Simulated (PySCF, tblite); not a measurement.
# C₆H₁₁FGeO₂: geometry, infrared bands and NMR shifts

Aim: predict the infrared bands and NMR shifts of C₆H₁₁FGeO₂ (`C[C@@]1(CC=O)OC[CH2][Ge@H]1[F]`).

Computed with tblite 0.8.0 and PySCF 2.14.0, with density-fitted response routines of our own, on a single molecule in the gas phase. Atoms are numbered from 0 throughout.

### Step 1. The starting structure

21 atoms, charge 0, multiplicity 1; geometry from: force field or distance geometry start.

Bonds of the start (Å): C0–C1 1.47, C1–C2 1.53, C2–C3 1.51, C3–O4 1.21, C1–O5 1.37, O5–C6 1.37, C6–C7 1.54, C7–Ge8 1.95, Ge8–F9 1.73, Ge8–C1 1.98, C0–H10 1.10, C0–H11 1.11, C0–H12 1.13, C2–H13 1.11, C2–H14 1.09, C3–H15 1.12, C6–H16 1.12, C6–H17 1.08, C7–H18 1.10, C7–H19 1.09, Ge8–H20 1.54.

### Step 2. Geometry optimisation with GFN2-xTB

What the job is given:

```
{"job": {"kind": "relax", "xc": "GFN2-xTB", "basis": "xTB"}, "charge": 0, "multiplicity": 1}
C     -1.418500     0.148800    -0.981900
C     -0.386300    -0.412800    -0.102700
C     -0.939300    -1.068500     1.166900
C     -1.685200     0.027200     1.880200
O     -1.753500     1.161600     1.472400
O      0.541900    -1.224000    -0.710400
C      1.412000    -0.515900    -1.488300
C      2.293000     0.381400    -0.591800
Ge     0.852500     0.964200     0.589000
F      0.281700     2.562400     0.239600
H     -1.327900    -0.270400    -1.994200
H     -1.398300     1.250900    -1.078200
H     -2.423900    -0.103800    -0.541900
H     -1.650900    -1.860800     0.850300
H     -0.146100    -1.467700     1.805100
H     -2.201700    -0.166000     2.852400
H      2.097000    -1.254700    -1.979000
H      0.968300     0.081300    -2.272400
H      3.070100    -0.185400    -0.062000
H      2.661600     1.249100    -1.133000
H      1.144600     0.720100     2.079300
```

The run is started by

```
OMP_NUM_THREADS=1 python probes_run.py task.json out
```

This one command runs all jobs of the session in turn.

**Question.** This job is followed by: GFN2-xTB harmonic vibrations, gas phase; GIAO PBE0/pcSseg-1 NMR shielding, non-relativistic, gas phase. Predict these results of the whole session: strongest single infrared mode (GFN2-xTB); zero-point energy (GFN2-xTB); 13C shifts against TMS (PBE0/pcSseg-1); 1H shifts against TMS (PBE0/pcSseg-1, means over atoms taken as alike); 17O shifts against H2O (PBE0/pcSseg-1); 73Ge shifts against GeMe4 (PBE0/pcSseg-1); 19F shifts against CFCl3 (PBE0/pcSseg-1).

As calculated:

| quantity | value |
| --- | --- |
| strongest single infrared mode (GFN2-xTB) | 1832 cm⁻¹, 485 km/mol |
| zero-point energy (GFN2-xTB) | 98.4 kcal/mol |
| 13C shifts against TMS (PBE0/pcSseg-1) | 209.4, 72.9, 67.7, 60.6, 20.8, 17.2 ppm |
| 1H shifts against TMS (PBE0/pcSseg-1, means over atoms taken as alike) | 10.05, 6.53, 4.40, 3.87, 3.18, 2.88, 1.21, 0.92, 0.59 ppm |
| 17O shifts against H2O (PBE0/pcSseg-1) | 673.3, 91.0 ppm |
| 73Ge shifts against GeMe4 (PBE0/pcSseg-1) | 96 ppm |
| 19F shifts against CFCl3 (PBE0/pcSseg-1) | -235.4 ppm |

**Reading.** Over 125 steps the energy fell by 1.012 eV; of the close pairs, C1–Ge8 changed most, 1.977 to 2.059 Å. No mode is imaginary among the 57: a minimum at this level. The strongest single mode, at 1832 cm⁻¹, moves mainly H20. GFN2-xTB is a fitted tight-binding method: band positions and strengths are rough. Its intensities can rank the bands wrongly. The most deshielded carbon is C3 (aldehyde carbonyl carbon), at 209.4 ppm: the double bond to the heteroatom, with no lone-pair donor beside it, deshields it most. The most deshielded hydrogen is H15 (hydrogen on an aldehyde carbonyl carbon), at 10.05 ppm: deshielded by the polar, anisotropic C=O bond. At PBE0/pcSseg-1: The widest tensor belongs to O4: span 1319 ppm, with a paramagnetic part of -743 ppm. Spin-orbit coupling is left out, which matters for shieldings and couplings at and beside the heavy atoms.

Wall-clock with 21 atoms in the input: PBE0/pcSseg-1 NMR shielding in PySCF, 84 s, on one thread of Arm Neoverse V1. Time covers all that its run computed. The hosts were shared, so times are rough.
